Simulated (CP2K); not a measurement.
# C2H5GeN (SMILES C1=[N][GeH2][CH2]1) at PM6

Aim: the vertical singlet–triplet gap of C2H5GeN at PM6, from 2 runs. 

Program for the calculation: CP2K 2026.2.

9 further runs of the same task are left out: 5 that didn't finish, 4 set aside as unsound or not needed.

## Step 1: Starting point

C2H5GeN: 9 atoms, total charge 0, spin state singlet. As SMILES, `C1=[N][GeH2][CH2]1`. Geometry: relaxed at PBE0-D4/def2-TZVP.

Bond lengths: C1–N2 1.278 Å, N2–Ge3 1.910 Å, C1–C4 1.512 Å, Ge3–C4 1.983 Å, C1–H5 1.098 Å, Ge3–H6 1.538 Å, Ge3–H7 1.538 Å, C4–H8 1.092 Å, C4–H9 1.092 Å. Some angles: C1–N2–Ge3 89.9°, N2–C1–C4 114.8°, N2–Ge3–C4 74.4°, C1–C4–Ge3 80.9°, N2–C1–H5 121.7°, C4–C1–H5 123.5°, N2–Ge3–H6 115.0°, N2–Ge3–H7 115.0°, C4–Ge3–H6 118.6°, C4–Ge3–H7 118.6°.

## Step 2: A single-point energy at PM6

Input file molecule.xyz:

```xyz
9

C     -0.186800    -0.549700    -1.075100
N      1.035900    -0.182500    -1.141500
Ge     0.903900     0.560600     0.613000
C     -0.885400    -0.197100     0.218500
H     -0.675600    -1.079500    -1.903400
H      1.056500     2.089100     0.684100
H      1.776000    -0.127000     1.676700
H     -1.720500     0.497400     0.107000
H     -1.215600    -1.057700     0.803700
```

Input file job.inp:

```
&GLOBAL
 PROJECT_NAME job
 RUN_TYPE ENERGY
 PRINT_LEVEL MEDIUM
&END GLOBAL
&FORCE_EVAL
 METHOD Quickstep
 &DFT
  &QS
   METHOD PM6
   EPS_DEFAULT 1.0E-10
   &SE
    &COULOMB
     CUTOFF [angstrom] 50
     RC_RANGE [angstrom] 0
    &END COULOMB
    &EXCHANGE
     CUTOFF [angstrom] 50
     RC_RANGE [angstrom] 0
    &END EXCHANGE
   &END SE
  &END QS
  &POISSON
   PERIODIC NONE
   POISSON_SOLVER ANALYTIC
  &END POISSON
  &SCF
   SCF_GUESS ATOMIC
   EPS_SCF 1.0E-07
   MAX_SCF 40
   &OT
    MINIMIZER DIIS
    PRECONDITIONER FULL_ALL
   &END OT
   &OUTER_SCF
    EPS_SCF 1.0E-07
    MAX_SCF 5
   &END OUTER_SCF
  &END SCF
  &PRINT
   &MOMENTS
    PERIODIC F
    REFERENCE COM
    MAX_MOMENT 1
   &END MOMENTS
   &MO_CUBES
    NLUMO 1
    NHOMO -1
    WRITE_CUBE F
   &END MO_CUBES
   &HIRSHFELD OFF
   &END HIRSHFELD
  &END PRINT
 &END DFT
 &SUBSYS
  &CELL
   ABC 19.5 19.2 19.6
   PERIODIC NONE
  &END CELL
  &TOPOLOGY
   COORD_FILE_NAME molecule.xyz
   COORD_FILE_FORMAT XYZ
   &CENTER_COORDINATES
   &END CENTER_COORDINATES
  &END TOPOLOGY
 &END SUBSYS
&END FORCE_EVAL
```

The run is started by

```sh
$ OMP_NUM_THREADS=1 cp2k.psmp job.inp > job.out
```

What it wrote:

```text
CP2K| version string:                                       CP2K version 2026.2
[...]
 GLOBAL| Method name                                                        CP2K
[...]
 GLOBAL| Run type                                                         ENERGY
[...]
                             - Atoms:                                          9
[...]
                             - Spherical basis functions:                     21
[...]
 Number of electrons:                                                         22
[...]
     1 OT DIIS     0.15E+00    0.0     0.41587501       -16.4586490115 -1.65E+01
[...]
     8 OT DIIS     0.15E+00    0.0     0.00000009       -20.9764757330 -1.46E-12
  *** SCF run converged in     8 steps ***
  Core-core repulsion energy [eV]:                           1268.46471168248695
  Core Hamiltonian energy [eV]:                              -900.11523747471529
  Two-electron integral energy [eV]:                        -1878.29681467405476
  Electronic energy [eV]:                                   -1839.26364481174278
  Total energy [eV]:                                         -570.79893312925572
  Atomic reference energy [eV]:                               573.16098818578098
  Heat of formation [kcal/mol]:                                54.47028792824935
[...]
 SE_DIPOLE| Moment [Debye]          1.75892684      -0.49736347      -2.38497482
 SE_DIPOLE| Derivative [a.u.]       0.00000000       0.00000000       0.00000000
 *** WARNING in qs_scf_post_se.F:140 :: Printing of MO cube files not ***
 *** implemented for Semi-Empirical method.                           ***
 ENERGY| Total FORCE_EVAL ( QS ) energy [hartree]            -20.976475733031407
[...]
```

Run time: 0.48 s. Hardware: 1 thread of Arm Neoverse V2, shared host.

## Step 3: The triplet

molecule.xyz is that of step 2.

Input file job.inp:

```
&global
    project_name job
    run_type ENERGY
    print_level MEDIUM
&end global

&force_eval
    method QUICKSTEP
    &dft
        multiplicity 3
        uks T
        &qs
            method PM6
            eps_default 1.0E-10
            &se
                &coulomb
                    cutoff [angstrom] 50
                    rc_range [angstrom] 0
                &end coulomb
                &exchange
                    cutoff [angstrom] 50
                    rc_range [angstrom] 0
                &end exchange
            &end se
        &end qs
        &poisson
            periodic NONE
            poisson_solver ANALYTIC
        &end poisson
        &scf
            scf_guess ATOMIC
            eps_scf 1.0E-07
            max_scf 40
            &ot
                minimizer DIIS
                preconditioner FULL_ALL
            &end ot
            &outer_scf
                eps_scf 1.0E-07
                max_scf 5
            &end outer_scf
        &end scf
        &print
            &moments
                periodic F
                reference COM
                max_moment 1
            &end moments
            &mo_cubes
                nlumo 1
                nhomo -1
                write_cube F
            &end mo_cubes
            &hirshfeld OFF
            &end hirshfeld
        &end print
    &end dft
    &subsys
        &cell
            abc 19.5 19.2 19.6
            periodic NONE
        &end cell
        &topology
            coord_file_name molecule.xyz
            coord_file_format XYZ
            &center_coordinates
            &end center_coordinates
        &end topology
    &end subsys
&end force_eval
```

The run is started by

```sh
$ OMP_NUM_THREADS=1 cp2k.psmp -i job.inp > job.out 2>&1
```

What it wrote:

```text
CP2K| version string:                                       CP2K version 2026.2
[...]
 GLOBAL| Method name                                                        CP2K
[...]
 GLOBAL| Run type                                                         ENERGY
[...]
                             - Atoms:                                          9
[...]
                             - Spherical basis functions:                     21
[...]
 Number of electrons:                                                         12
[...]
     1 OT DIIS     0.15E+00    0.0     0.19015903       -16.5511457354 -1.66E+01
[...]
    24 OT DIIS     0.15E+00    0.0     0.00000006       -20.8815308321 -1.04E-11
  *** SCF run converged in    24 steps ***
  Core-core repulsion energy [eV]:                           1268.46471168248695
  Core Hamiltonian energy [eV]:                              -896.00084909631460
  Two-electron integral energy [eV]:                        -1881.35842714444107
  Electronic energy [eV]:                                   -1836.68006266853513
  Total energy [eV]:                                         -568.21535098604807
  Atomic reference energy [eV]:                               573.16098818578098
  Heat of formation [kcal/mol]:                               114.04911223974806
[...]
 SE_DIPOLE| Moment [Debye]         -0.09199774      -1.43803780      -3.14350920
 SE_DIPOLE| Derivative [a.u.]       0.00000000       0.00000000       0.00000000
 *** WARNING in qs_scf_post_se.F:140 :: Printing of MO cube files not ***
 *** implemented for Semi-Empirical method.                           ***
 ENERGY| Total FORCE_EVAL ( QS ) energy [hartree]            -20.881530832146289
[...]
```

Wall time 0.9 s (1 thread of Arm Neoverse V2, shared host).

## Step 4: Outcome

At PM6:

```
                                        quantity           value
                           singlet: total energy    -20.97648 Eh
                          singlet: dipole moment          3.00 D
                      singlet: heat of formation   54.5 kcal/mol
                           triplet: total energy    -20.88153 Eh
                          triplet: dipole moment          3.46 D
                      triplet: heat of formation  114.0 kcal/mol
vertical energy of the triplet above the singlet        2.584 eV
```

At this shape the triplet lies 2.58 eV (60 kcal/mol) above the singlet.
